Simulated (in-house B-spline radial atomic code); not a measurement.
# Ba⁵³⁺: parity violation, electron EDM and field shifts

Aim: for Ba⁵³⁺, one electron outside the core 1s2, the dipole amplitudes that the weak charge of the nucleus induces, the enhancement of an electron EDM and the field-shift constants, at three levels.

Program: an in-house B-spline radial atomic code, version 1. Level of theory: Dirac-Hartree-Fock, RPA and Brueckner orbitals, sums over states, B-spline basis. These are calculated values, not measurements, unless marked.

## 1. What is computed

* element: barium (Z = 56)
* charge: +53
* closed core: 1s2
* nucleus: mass number 138, rms radius 4.838 fm

## 2. The run

Input settings, with the grid that the program derived:

```ini
basis_form = 2
Z = 56
core_configuration = 1s2
rms_radius = 4.8378
mass_number = 138
speed_of_light = 137.035999084
box_radius = 1.296
lmax = 6
intervals = 54
virtual_cutoff = 6272.0
```

Command:

```bash
> python run_mb.py task.json out
```

task.json holds these settings.

From the run's result record (rounded, not every field):

```text
{
  "status": "converged",
  "levels_used [hartree]": {
    "2s1/2": [-390.6338, -390.6404],
    "3s1/2": [-170.741, -170.7427],
    "4s1/2": [-95.01368, -95.01434],
    "2p1/2": [-385.962, -385.9786],
    "3p1/2": [-169.4501, -169.4538],
    "4p1/2": [-94.48515, -94.48661],
    "2p3/2": [-369.6727, -369.6852],
    "3p3/2": [-164.6139, -164.6167],
    "4p3/2": [-92.45353, -92.45462],
    "3d3/2": [-164.1618, -164.1632],
    "4d3/2": [-92.26507, -92.26568],
    "5d3/2": [-58.9006, -58.90092],
    "3d5/2": [-162.7231, -162.7244],
    "4d5/2": [-91.65583, -91.65637],
    "5d5/2": [-58.58331, -58.5836]
  },
  "lowest_core_excitation [hartree]": 1201.87
}
```

It took 1.5 s on 1 thread of Arm Neoverse V1, shared host; peak memory 0.15 GiB.

Valence levels (eV):

```tsv
state	DHF	Brueckner	shift
2s1/2	-10629.7	-10629.9	-0.180
3s1/2	-4646.10	-4646.14	-0.0451
4s1/2	-2585.45	-2585.47	-0.0180
2p1/2	-10502.6	-10503.0	-0.450
3p1/2	-4610.97	-4611.07	-0.102
4p1/2	-2571.07	-2571.11	-0.0395
2p3/2	-10059.3	-10059.6	-0.339
3p3/2	-4479.37	-4479.45	-0.0766
4p3/2	-2515.79	-2515.82	-0.0297
```

## 3. Parity-violating amplitudes

The record's fields for this part:

```text
{
  "pnc": [
    ["3s1/2", "2s1/2", 0.0086997, 0.0087444, 0.0087575],
    ["3d3/2", "2s1/2", 0.020545, 0.020654, 0.0207],
    ["3p1/2", "2p1/2", 0.0065439, 0.0065876, 0.0066042],
    ["2p3/2", "2p1/2", 0.024578, 0.024721, 0.024776],
    ["4s1/2", "2s1/2", 0.0038674, 0.003885, 0.0038902]
  ]
}
```

Size of E1 per unit weak charge (10⁻¹¹ e bohr):

```tsv
pair of states	DHF	RPA	Brueckner + RPA
3s1/2 – 2s1/2	0.008700	0.008744	0.008757
3d3/2 – 2s1/2	0.02055	0.02065	0.02070
3p1/2 – 2p1/2	0.006544	0.006588	0.006604
2p3/2 – 2p1/2	0.02458	0.02472	0.02478
4s1/2 – 2s1/2	0.003867	0.003885	0.003890
```

## 4. Electron EDM and scalar-pseudoscalar coupling

The record's fields for this part:

```text
{
  "edm": [
    ["2s1/2", 69.96, 70.681, 70.839, -0.33333, -0.3364, -0.33715],
    ["3s1/2", 204.5, 206.48, 206.83, -0.98207, -0.99062, -0.99229],
    ["2p1/2", -71.134, -71.862, -72.021, 0.33888, 0.34198, 0.34273],
    ["3p1/2", -206.27, -208.27, -208.62, 0.99061, 0.99921, 1.0009]
  ]
}
```

Enhancement factor of the electron EDM:

```tsv
state	DHF	RPA	Brueckner + RPA
2s1/2	69.96	70.68	70.84
3s1/2	204.5	206.5	206.8
2p1/2	-71.13	-71.86	-72.02
3p1/2	-206.3	-208.3	-208.6
```

## 5. Field shifts

From the result record:

```text
{
  "field_shift [state, GHz/fm^2 (three levels)]": [
    ["2s1/2", 5115.9, 5080.6, 5080.9],
    ["3s1/2", 1514.7, 1503.8, 1503.8],
    ["2p1/2", 167.92, 72.766, 72.785],
    ["3p1/2", 58.903, 33.302, 33.307],
    ["2p3/2", 0.007867, -73.034, -73.04],
    ["3p3/2", 0.0028663, -19.957, -19.958],
    ["3d3/2", 9.4636e-06, -1.6112, -1.6113],
    ["4d3/2", 5.7433e-06, -0.87589, -0.87596],
    ["3d5/2", 4.5246e-10, -1.4352, -1.4354],
    ["4d5/2", 1.2727e-10, -0.78153, -0.78159]
  ]
}
```

Field-shift constants (GHz/fm²):

```tsv
state	DHF	RPA	Brueckner + RPA
2s1/2	5116	5081	5081
3s1/2	1515	1504	1504
2p1/2	167.9	72.77	72.78
3p1/2	58.90	33.30	33.31
2p3/2	0.007867	-73.03	-73.04
3p3/2	0.002866	-19.96	-19.96
3d3/2	9.464e-06	-1.611	-1.611
4d3/2	5.743e-06	-0.8759	-0.8760
```

## 6. What came out

| quantity | value |
| --- | --- |
| E1 (3s1/2 – 2s1/2) per unit weak charge | 0.008757 × 10⁻¹¹ e bohr |
| EDM enhancement, 2s1/2 | 70.84 |
| atomic EDM per C_SP and nucleon, 2s1/2 | -0.3372 × 10⁻²⁰ e cm |
| field shift, 2s1/2 | 5081 GHz/fm² |

In words: For 3s1/2 – 2s1/2 core polarisation (RPA) moves the amplitude by +0.51 % and the Brueckner orbitals by a further +0.15 %. The EDM enhancement of 2s1/2 is 70.8, so in that state the EDM exceeds the electron's own. These effects come from s and p1/2 electrons at the nucleus and grow steeply with Z. 2p3/2 has no density at the nucleus, so its DHF field shift is near zero; the RPA value, -73.0 GHz/fm², comes from the core's response and has the opposite sign to that of the s states. Breit, QED, the neutron skin and higher orders are left out.
